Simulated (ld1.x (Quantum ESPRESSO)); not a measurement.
# Pseudopotential generation for W: TM, LDA (PW92), part 2 of 2

Aim: build the potential from the settings below, then test how well it stands in for the atom: other configurations, scattering, ghost states and the plane-wave cutoff that it needs.

ld1.x (Quantum ESPRESSO) 7.5; LDA (PW92), scalar-relativistic. The steps go on from the part before.

### 3 Configuration tests

Input file W.test.in:

```
 &input
   title='W', zed=74., rel=1, dft='PW', iswitch=2,
   config='[Xe] 4f14 5d4 6s2 6p0'
 /
 &test
   file_pseudo='W.UPF', nconf=10,
   configts(1)='5s2 5p6 5d4 6s2 6p0',
   configts(2)='5s2 5p6 5d4 6s1 6p0',
   configts(3)='5s2 5p6 5d4 6s0 6p0',
   configts(4)='5s2 5p6 5d3 6s0 6p0',
   configts(5)='5s2 5p6 5d4.5 6s1.5 6p0',
   configts(6)='5s2 5p6 5d4 6s0 6p1',
   configts(7)='5s2 5p5 5d4 6s2 6p0',
   configts(8)='5s2 5p6 5d5 6s0 6p0',
   configts(9)='5s2 5p6 5d4 6s2 6p0', lsdts(9)=1,
   configts(10)='5s2 5p6 5d4 6s1 6p0', lsdts(10)=1
 /
```

Command:

```sh
$ ld1.x < W.test.in > W.test.out
```

W.test.out, the pseudopotential blocks:

```text
     ---------------------- Testing the pseudopotential ----------------------

     W
     scalar relativistic calculation

     atomic number is 74.00   valence charge is 14.00
     dft =PW   lsd =0 sic =0 latt =0  beta=0.20 tr2=1.0E-14
     mesh =1273 r(mesh) =  99.08072 xmin = -7.00 dx = 0.01250

     n l     nl             e AE (Ry)        e PS (Ry)    De AE-PS (Ry)
     1 0     5S   1( 2.00)       -5.82830       -5.82834        0.00003
     2 1     5P   1( 6.00)       -3.18880       -3.18885        0.00004
     3 2     5D   1( 4.00)       -0.34392       -0.34392        0.00000
     2 0     6S   1( 2.00)       -0.43387       -0.45327        0.01940  !
     3 1     6P   1( 0.00)       -0.10752       -0.10866        0.00114

     eps = 8.4E-15  iter = 16

     Etot =  -32266.189607 Ry,  -16133.094803 Ha, -439003.874037 eV
     Etotps =  -135.840783 Ry,     -67.920391 Ha,   -1848.208003 eV

     Ekin =      40.748942 Ry,      20.374471 Ha,     554.417601 eV
     Encl =    -272.870768 Ry,    -136.435384 Ha,   -3712.595926 eV
     Ehrt =     107.245648 Ry,      53.622824 Ha,    1459.151373 eV
     Ecxc =     -14.408633 Ry,      -7.204317 Ha,    -196.039445 eV
     Epseu=       3.444028 Ry,       1.722014 Ha,      46.858393 eV

     ---------------------- End of pseudopotential test ----------------------

     ---------------------- Testing the pseudopotential ----------------------

     W
     scalar relativistic calculation

     atomic number is 74.00   valence charge is 14.00
     dft =PW   lsd =0 sic =0 latt =0  beta=0.20 tr2=1.0E-14
     mesh =1273 r(mesh) =  99.08072 xmin = -7.00 dx = 0.01250

     n l     nl             e AE (Ry)        e PS (Ry)    De AE-PS (Ry)
     1 0     5S   1( 2.00)       -6.38470       -6.39874        0.01404  !
     2 1     5P   1( 6.00)       -3.74601       -3.75864        0.01263  !
     3 2     5D   1( 4.00)       -0.88164       -0.89050        0.00886  !
     2 0     6S   1( 1.00)       -0.91714       -0.94609        0.02895  !
     3 1     6P   1( 0.00)       -0.51389       -0.51926        0.00537  !

     eps = 2.0E-15  iter = 19

     Etot =  -32265.518907 Ry,  -16132.759454 Ha, -438994.748703 eV
     Etotps =  -135.145848 Ry,     -67.572924 Ha,   -1838.752933 eV
     dEtot_ae =       0.670700 Ry
     dEtot_ps =       0.694935 Ry,   Delta E=      -0.024235 Ry

     Ekin =      40.777774 Ry,      20.388887 Ha,     554.809881 eV
     Encl =    -265.067040 Ry,    -132.533520 Ha,   -3606.420803 eV
     Ehrt =      99.646198 Ry,      49.823099 Ha,    1355.755597 eV
     Ecxc =     -14.012793 Ry,      -7.006396 Ha,    -190.653759 eV
     Epseu=       3.510012 Ry,       1.755006 Ha,      47.756151 eV

     ---------------------- End of pseudopotential test ----------------------

     ---------------------- Testing the pseudopotential ----------------------

     W
     scalar relativistic calculation

     atomic number is 74.00   valence charge is 14.00
     dft =PW   lsd =0 sic =0 latt =0  beta=0.20 tr2=1.0E-14
     mesh =1273 r(mesh) =  99.08072 xmin = -7.00 dx = 0.01250

     n l     nl             e AE (Ry)        e PS (Ry)    De AE-PS (Ry)
     1 0     5S   1( 2.00)       -7.01958       -7.05253        0.03295  !
     2 1     5P   1( 6.00)       -4.37973       -4.40898        0.02924  !
     3 2     5D   1( 4.00)       -1.48444       -1.50457        0.02013  !
     2 0     6S   1( 0.00)       -1.44326       -1.48457        0.04131  !
     3 1     6P   1( 0.00)       -0.96766       -0.97955        0.01188  !

     eps = 6.6E-17  iter = 13

     Etot =  -32264.341576 Ry,  -16132.170788 Ha, -438978.730305 eV
     Etotps =  -133.933335 Ry,     -66.966667 Ha,   -1822.255854 eV
     dEtot_ae =       1.848030 Ry
     dEtot_ps =       1.907448 Ry,   Delta E=      -0.059418 Ry

     Ekin =      40.601245 Ry,      20.300623 Ha,     552.408084 eV
     Encl =    -256.131323 Ry,    -128.065661 Ha,   -3484.844174 eV
     Ehrt =      91.582848 Ry,      45.791424 Ha,    1246.048120 eV
     Ecxc =     -13.578490 Ry,      -6.789245 Ha,    -184.744765 eV
     Epseu=       3.592384 Ry,       1.796192 Ha,      48.876879 eV

     ---------------------- End of pseudopotential test ----------------------

     ---------------------- Testing the pseudopotential ----------------------

     W
     scalar relativistic calculation

     atomic number is 74.00   valence charge is 14.00
     dft =PW   lsd =0 sic =0 latt =0  beta=0.20 tr2=1.0E-14
     mesh =1273 r(mesh) =  99.08072 xmin = -7.00 dx = 0.01250

     n l     nl             e AE (Ry)        e PS (Ry)    De AE-PS (Ry)
     1 0     5S   1( 2.00)       -7.96058       -7.99993        0.03935  !
     2 1     5P   1( 6.00)       -5.30081       -5.33550        0.03469  !
     3 2     5D   1( 3.00)       -2.31060       -2.33299        0.02239  !
     2 0     6S   1( 0.00)       -2.10579       -2.16107        0.05528  !
     3 1     6P   1( 0.00)       -1.53860       -1.55582        0.01722  !

     eps = 1.3E-15  iter = 16

     Etot =  -32262.452289 Ry,  -16131.226144 Ha, -438953.025236 eV
     Etotps =  -132.022200 Ry,     -66.011100 Ha,   -1796.253533 eV
     dEtot_ae =       3.737318 Ry
     dEtot_ps =       3.818583 Ry,   Delta E=      -0.081265 Ry

     Ekin =      38.677734 Ry,      19.338867 Ha,     526.237374 eV
     Encl =    -242.420311 Ry,    -121.210155 Ha,   -3298.296352 eV
     Ehrt =      80.979794 Ry,      40.489897 Ha,    1101.786230 eV
     Ecxc =     -12.745713 Ry,      -6.372857 Ha,    -173.414262 eV
     Epseu=       3.486296 Ry,       1.743148 Ha,      47.433478 eV

     ---------------------- End of pseudopotential test ----------------------

     ---------------------- Testing the pseudopotential ----------------------

     W
     scalar relativistic calculation

     atomic number is 74.00   valence charge is 14.00
     dft =PW   lsd =0 sic =0 latt =0  beta=0.20 tr2=1.0E-14
     mesh =1273 r(mesh) =  99.08072 xmin = -7.00 dx = 0.01250

     n l     nl             e AE (Ry)        e PS (Ry)    De AE-PS (Ry)
     1 0     5S   1( 2.00)       -5.75424       -5.75981        0.00557  !
     2 1     5P   1( 6.00)       -3.11961       -3.12441        0.00480
     3 2     5D   1( 4.50)       -0.29868       -0.30181        0.00312
     2 0     6S   1( 1.50)       -0.41289       -0.43256        0.01967  !
     3 1     6P   1( 0.00)       -0.09901       -0.10078        0.00178

     eps = 2.1E-15  iter = 15

     Etot =  -32266.138586 Ry,  -16133.069293 Ha, -439003.179865 eV
     Etotps =  -135.780658 Ry,     -67.890329 Ha,   -1847.389970 eV
     dEtot_ae =       0.051021 Ry
     dEtot_ps =       0.060124 Ry,   Delta E=      -0.009104 Ry

     Ekin =      41.246092 Ry,      20.623046 Ha,     561.181675 eV
     Encl =    -274.040349 Ry,    -137.020174 Ha,   -3728.508886 eV
     Ehrt =     108.016218 Ry,      54.008109 Ha,    1469.635516 eV
     Ecxc =     -14.508473 Ry,      -7.254236 Ha,    -197.397826 eV
     Epseu=       3.505852 Ry,       1.752926 Ha,      47.699551 eV

     ---------------------- End of pseudopotential test ----------------------

     ---------------------- Testing the pseudopotential ----------------------

     W
     scalar relativistic calculation

     atomic number is 74.00   valence charge is 14.00
     dft =PW   lsd =0 sic =0 latt =0  beta=0.20 tr2=1.0E-14
     mesh =1273 r(mesh) =  99.08072 xmin = -7.00 dx = 0.01250

     n l     nl             e AE (Ry)        e PS (Ry)    De AE-PS (Ry)
     1 0     5S   1( 2.00)       -6.49427       -6.52073        0.02646  !
     2 1     5P   1( 6.00)       -3.85454       -3.87792        0.02339  !
     3 2     5D   1( 4.00)       -0.97551       -0.99107        0.01556  !
     2 0     6S   1( 0.00)       -0.98565       -1.02001        0.03436  !
     3 1     6P   1( 1.00)       -0.57120       -0.57981        0.00861  !

     eps = 7.5E-15  iter = 18

     Etot =  -32265.110676 Ry,  -16132.555338 Ha, -438989.194441 eV
     Etotps =  -134.712957 Ry,     -67.356479 Ha,   -1832.863159 eV
     dEtot_ae =       1.078930 Ry
     dEtot_ps =       1.127825 Ry,   Delta E=      -0.048895 Ry

     Ekin =      40.967073 Ry,      20.483537 Ha,     557.385425 eV
     Encl =    -263.549210 Ry,    -131.774605 Ha,   -3585.769674 eV
     Ehrt =      98.178461 Ry,      49.089230 Ha,    1335.786010 eV
     Ecxc =     -13.885154 Ry,      -6.942577 Ha,    -188.917145 eV
     Epseu=       3.575873 Ry,       1.787936 Ha,      48.652225 eV

     ---------------------- End of pseudopotential test ----------------------

     ---------------------- Testing the pseudopotential ----------------------

     W
     scalar relativistic calculation

     atomic number is 74.00   valence charge is 14.00
     dft =PW   lsd =0 sic =0 latt =0  beta=0.20 tr2=1.0E-14
     mesh =1273 r(mesh) =  99.08072 xmin = -7.00 dx = 0.01250

     n l     nl             e AE (Ry)        e PS (Ry)    De AE-PS (Ry)
     1 0     5S   1( 2.00)       -6.75234       -6.76811        0.01577  !
     2 1     5P   1( 5.00)       -4.07360       -4.08406        0.01046  !
     3 2     5D   1( 4.00)       -1.08969       -1.08924       -0.00045
     2 0     6S   1( 2.00)       -1.00812       -1.04062        0.03251  !
     3 1     6P   1( 0.00)       -0.56551       -0.56905        0.00354

     eps = 6.7E-15  iter = 15

     Etot =  -32262.575924 Ry,  -16131.287962 Ha, -438954.707374 eV
     Etotps =  -132.218073 Ry,     -66.109037 Ha,   -1798.918529 eV
     dEtot_ae =       3.613683 Ry
     dEtot_ps =       3.622710 Ry,   Delta E=      -0.009026 Ry

     Ekin =      40.395778 Ry,      20.197889 Ha,     549.612563 eV
     Encl =    -258.442949 Ry,    -129.221474 Ha,   -3516.295450 eV
     Ehrt =      96.013685 Ry,      48.006842 Ha,    1306.332729 eV
     Ecxc =     -13.489619 Ry,      -6.744810 Ha,    -183.535617 eV
     Epseu=       3.305032 Ry,       1.652516 Ha,      44.967246 eV

     ---------------------- End of pseudopotential test ----------------------

     ---------------------- Testing the pseudopotential ----------------------

     W
     scalar relativistic calculation

     atomic number is 74.00   valence charge is 14.00
     dft =PW   lsd =0 sic =0 latt =0  beta=0.20 tr2=1.0E-14
     mesh =1273 r(mesh) =  99.08072 xmin = -7.00 dx = 0.01250

     n l     nl             e AE (Ry)        e PS (Ry)    De AE-PS (Ry)
     1 0     5S   1( 2.00)       -6.20879       -6.23360        0.02481  !
     2 1     5P   1( 6.00)       -3.58109       -3.60297        0.02188  !
     3 2     5D   1( 5.00)       -0.76657       -0.78161        0.01504  !
     2 0     6S   1( 0.00)       -0.85431       -0.88374        0.02943  !
     3 1     6P   1( 0.00)       -0.47355       -0.48071        0.00716  !

     eps = 7.0E-15  iter = 20

     Etot =  -32265.456729 Ry,  -16132.728364 Ha, -438993.902722 eV
     Etotps =  -135.066345 Ry,     -67.533173 Ha,   -1837.671244 eV
     dEtot_ae =       0.732878 Ry
     dEtot_ps =       0.774438 Ry,   Delta E=      -0.041559 Ry

     Ekin =      41.883635 Ry,      20.941818 Ha,     569.855889 eV
     Encl =    -267.838118 Ry,    -133.919059 Ha,   -3644.123238 eV
     Ehrt =     101.512054 Ry,      50.756027 Ha,    1381.141849 eV
     Ecxc =     -14.268261 Ry,      -7.134131 Ha,    -194.129586 eV
     Epseu=       3.644345 Ry,       1.822173 Ha,      49.583842 eV

     ---------------------- End of pseudopotential test ----------------------

     ---------------------- Testing the pseudopotential ----------------------

     W
     scalar relativistic calculation

     atomic number is 74.00   valence charge is 14.00
     dft =PW   lsd =1 sic =0 latt =0  beta=0.20 tr2=1.0E-14
     mesh =1273 r(mesh) =  99.08072 xmin = -7.00 dx = 0.01250

     n l     nl             e AE (Ry)        e PS (Ry)    De AE-PS (Ry)
     1 0     5S   1( 1.00)       -5.85530       -5.86313        0.00783  !
     2 1     5P   1( 3.00)       -3.23040       -3.23666        0.00626  !
     3 2     5D   1( 4.00)       -0.39817       -0.40144        0.00327
     2 0     6S   1( 1.00)       -0.47044       -0.49048        0.02004  !
     3 1     6P   1( 0.00)       -0.12346       -0.12442        0.00096
     1 0     5S   2( 1.00)       -5.75118       -5.73052       -0.02066  !
     2 1     5P   2( 3.00)       -3.09615       -3.07749       -0.01866  !
     3 2     5D   2( 0.00)       -0.24698       -0.23596       -0.01102  !
     2 0     6S   2( 1.00)       -0.37358       -0.38795        0.01436  !
     3 1     6P   2( 0.00)       -0.08414       -0.08413       -0.00000

     eps = 7.3E-15  iter = 16

     Etot =  -32266.339840 Ry,  -16133.169920 Ha, -439005.918070 eV
     Etotps =  -136.005605 Ry,     -68.002802 Ha,   -1850.450520 eV
     dEtot_ae =      -0.150234 Ry
     dEtot_ps =      -0.164822 Ry,   Delta E=       0.014588 Ry

     Ekin =      40.922097 Ry,      20.461049 Ha,     556.773494 eV
     Encl =    -273.310692 Ry,    -136.655346 Ha,   -3718.581402 eV
     Ehrt =     107.541902 Ry,      53.770951 Ha,    1463.182111 eV
     Ecxc =     -14.615762 Ry,      -7.307881 Ha,    -198.857575 eV
     Epseu=       3.456851 Ry,       1.728425 Ha,      47.032852 eV

     ---------------------- End of pseudopotential test ----------------------

     ---------------------- Testing the pseudopotential ----------------------

     W
     scalar relativistic calculation

     atomic number is 74.00   valence charge is 14.00
     dft =PW   lsd =1 sic =0 latt =0  beta=0.20 tr2=1.0E-14
     mesh =1273 r(mesh) =  99.08072 xmin = -7.00 dx = 0.01250

     n l     nl             e AE (Ry)        e PS (Ry)    De AE-PS (Ry)
     1 0     5S   1( 1.00)       -6.41420       -6.43773        0.02353  !
     2 1     5P   1( 3.00)       -3.79127       -3.81093        0.01966  !
     3 2     5D   1( 4.00)       -0.94696       -0.95964        0.01268  !
     2 0     6S   1( 1.00)       -0.97231       -1.00195        0.02964  !
     3 1     6P   1( 0.00)       -0.54838       -0.55341        0.00502  !
     1 0     5S   2( 1.00)       -6.30047       -6.28842       -0.01205  !
     2 1     5P   2( 3.00)       -3.64215       -3.63194       -0.01022  !
     3 2     5D   2( 0.00)       -0.74641       -0.74008       -0.00634  !
     2 0     6S   2( 0.00)       -0.79176       -0.81451        0.02275  !
     3 1     6P   2( 0.00)       -0.42750       -0.43095        0.00346

     eps = 6.1E-15  iter = 17

     Etot =  -32265.754730 Ry,  -16132.877365 Ha, -438997.957235 eV
     Etotps =  -135.402019 Ry,     -67.701009 Ha,   -1842.238313 eV
     dEtot_ae =       0.434877 Ry
     dEtot_ps =       0.438764 Ry,   Delta E=      -0.003887 Ry

     Ekin =      40.934218 Ry,      20.467109 Ha,     556.938414 eV
     Encl =    -265.518599 Ry,    -132.759300 Ha,   -3612.564579 eV
     Ehrt =      99.982949 Ry,      49.991474 Ha,    1360.337318 eV
     Ecxc =     -14.311199 Ry,      -7.155599 Ha,    -194.713778 eV
     Epseu=       3.510612 Ry,       1.755306 Ha,      47.764311 eV

     ---------------------- End of pseudopotential test ----------------------
```

Energies count from the reference configuration 5s2 5p6 5d4 6s2 6p0; the error is all-electron less pseudo. Spin-polarised rows fill open shells by Hund's rule and count from the unpolarised reference.

```tsv
valence configuration	charge	ΔE all-electron (eV)	error AE − PS (meV)
5s2 5p6 5d4 6s1 6p0	+1	9.125	-330
5s2 5p6 5d4 6s0 6p0	+2	25.144	-808
5s2 5p6 5d3 6s0 6p0	+3	50.849	-1106
5s2 5p6 5d4.5 6s1.5 6p0	0	0.694	-124
5s2 5p6 5d4 6s0 6p1	+1	14.680	-665
5s2 5p5 5d4 6s2 6p0	+1	49.167	-123
5s2 5p6 5d5 6s0 6p0	+1	9.971	-565
5s2 5p6 5d4 6s2 6p0 (spin-polarised)	0	-2.044	+198
5s2 5p6 5d4 6s1 6p0 (spin-polarised)	+1	5.917	-53
```

### 4 Scattering by logarithmic derivatives

Taken from the files of the generation run. The phase is arctan(r·u′/u) with u = r·R, unwrapped, with energies in Ry. A pole is an energy at which the radial function vanishes at the test radius. The pseudo phase is shifted by a multiple of π to meet the all-electron one at the reference energy. Levels narrower than the energy grid can be missing from the poles. The last column is the largest difference on the grid between −1 and +1 Ry.

| channel | radius (bohr) | reference (Ry) | poles AE | poles PS | window around the reference with phases within 0.05 rad (Ry) | largest difference near zero (rad) |
| --- | --- | --- | --- | --- | --- | --- |
| s | 3.01 | -5.83 | -5.82, 1.03 | -5.82, 0.90 | below -0.8 | 0.120 |
| p | 3.01 | -3.19 | -3.16, 2.34 | -3.16, 2.29 | below 4.7 | 0.025 |
| d | 3.01 | -0.34 | -0.01, 4.67 | -0.00, 4.86 | below 1.6 | 0.005 |

Phases (rad) along the scan:

| E (Ry) | s AE | s PS | d AE | d PS |
| --- | --- | --- | --- | --- |
| -8.00 | 1.446 | 1.446 | 1.453 | 1.453 |
| -7.52 | 1.442 | 1.442 | 1.449 | 1.449 |
| -7.04 | 1.437 | 1.437 | 1.445 | 1.445 |
| -6.56 | 1.430 | 1.430 | 1.440 | 1.440 |
| -6.08 | 1.421 | 1.421 | 1.435 | 1.435 |
| -5.60 | -1.718 | -1.718 | 1.429 | 1.429 |
| -5.12 | -1.730 | -1.730 | 1.422 | 1.422 |
| -4.64 | -1.741 | -1.741 | 1.415 | 1.415 |
| -4.16 | -1.754 | -1.754 | 1.405 | 1.405 |
| -3.68 | -1.769 | -1.769 | 1.394 | 1.394 |
| -3.20 | -1.789 | -1.790 | 1.381 | 1.381 |
| -2.72 | -1.817 | -1.817 | 1.363 | 1.363 |
| -2.24 | -1.858 | -1.859 | 1.338 | 1.338 |
| -1.76 | -1.928 | -1.930 | 1.300 | 1.301 |
| -1.28 | -2.073 | -2.081 | 1.230 | 1.230 |
| -0.80 | -2.538 | -2.593 | 1.006 | 1.007 |
| -0.32 | -3.924 | -4.015 | -1.108 | -1.108 |
| 0.16 | -4.473 | -4.507 | -1.653 | -1.652 |
| 0.64 | -4.640 | -4.662 | -1.802 | -1.799 |
| 1.12 | -4.725 | -4.746 | -1.963 | -1.954 |
| 1.60 | -4.787 | -4.811 | -2.323 | -2.284 |
| 2.08 | -4.844 | -4.877 | -3.447 | -3.321 |
| 2.56 | -4.913 | -4.970 | -4.247 | -4.196 |
| 3.04 | -5.019 | -5.149 | -4.485 | -4.460 |
| 3.52 | -5.251 | -5.724 | -4.590 | -4.573 |
| 4.00 | -6.033 | -7.044 | -4.653 | -4.639 |
| 4.48 | -7.175 | -7.508 | -4.697 | -4.684 |
| 4.96 | -7.527 | -7.660 | -4.734 | -4.719 |

### 5 Plane-wave convergence, by spherical Bessel functions

This step uses the generator's waves and projectors in a separate script. Basis: spherical Bessel functions vanishing at 20 bohr, q² up to the cutoff; potential fixed at the reference.

All-electron valence levels (Ry): 5p -3.1888, 6p -0.1075, 5d -0.3439, 5s -5.8283, 6s -0.4339. The lowest levels of each channel (Ry) by cutoff; the last column sums, over occupied levels, occupation times the distance from the level at 400 Ry. A positive value at high cutoff is not a bound level.

| cutoff (Ry) | p #1 | p #2 | d #1 | s #1 | s #2 | f #1 | Σ f·Δε (mRy) |
| --- | --- | --- | --- | --- | --- | --- | --- |
| 8 | -2.5564 | -0.0665 | -0.1038 | -5.0984 | -0.3791 | 0.1108 | 6363.4 |
| 21 | -3.0602 | -0.1016 | -0.3398 | -5.5115 | -0.4103 | 0.1108 | 1507.9 |
| 40 | -3.1527 | -0.1060 | -0.3439 | -5.7893 | -0.4492 | 0.1108 | 302.9 |
| 70 | -3.1847 | -0.1085 | -0.3439 | -5.8135 | -0.4514 | 0.1108 | 58.4 |
| 100 | -3.1879 | -0.1086 | -0.3439 | -5.8266 | -0.4531 | 0.1108 | 9.7 |
| 110 | -3.1884 | -0.1086 | -0.3439 | -5.8267 | -0.4531 | 0.1108 | 6.0 |
| 160 | -3.1888 | -0.1086 | -0.3439 | -5.8282 | -0.4532 | 0.1108 | 0.9 |
| 200 | -3.1888 | -0.1086 | -0.3439 | -5.8283 | -0.4533 | 0.1108 | 0.2 |
| 400 | -3.1888 | -0.1086 | -0.3439 | -5.8283 | -0.4533 | 0.1108 | 0.0 |

The sum stays within 10 mRy from 100 Ry and within 1 mRy from 160 Ry. The sum leaves out empty levels, which can need more. Ghost test: no level below the all-electron spectrum of its channel (p, d, s, f tested).

### 6 Results

What follows sums up all 2 parts.

| quantity | value |
| --- | --- |
| cutoffs for 10 and 1 mRy, occupied levels | 100 Ry and 160 Ry |
| bound ghosts | none found |
| largest miss of a reference level | 264 meV (6s) |
| largest test error (AE − PS), unpolarised tests | -1106 meV, for 5s2 5p6 5d3 6s0 6p0 |
| largest phase difference near zero energy, channels read | 0.120 rad |

Already in the reference configuration the 6s level is off by 264 meV; it has no partial wave or projector of its own. The worst unpolarised test, 5s2 5p6 5d3 6s0 6p0, is off by 1106 meV on 50.8 eV; by total energies transferability rates as poor. That test lies far up in energy; among those under 40 eV, nearer to bonding, the largest error is 808 meV. The potential is hard: the looser tolerance needs 100 Ry. The slowest occupied level is 5s: taken alone it needs 140 Ry to come within 1 mRy, against 100 Ry for 5p. No bound ghost shows below the valence levels. Near zero energy the largest phase difference among the channels read is 0.12 rad, in the s channel. 

Timing: the run behind this took 2.4 s of wall time on one thread of Arm Neoverse V1. The machine was shared with other jobs, which can slow a run.
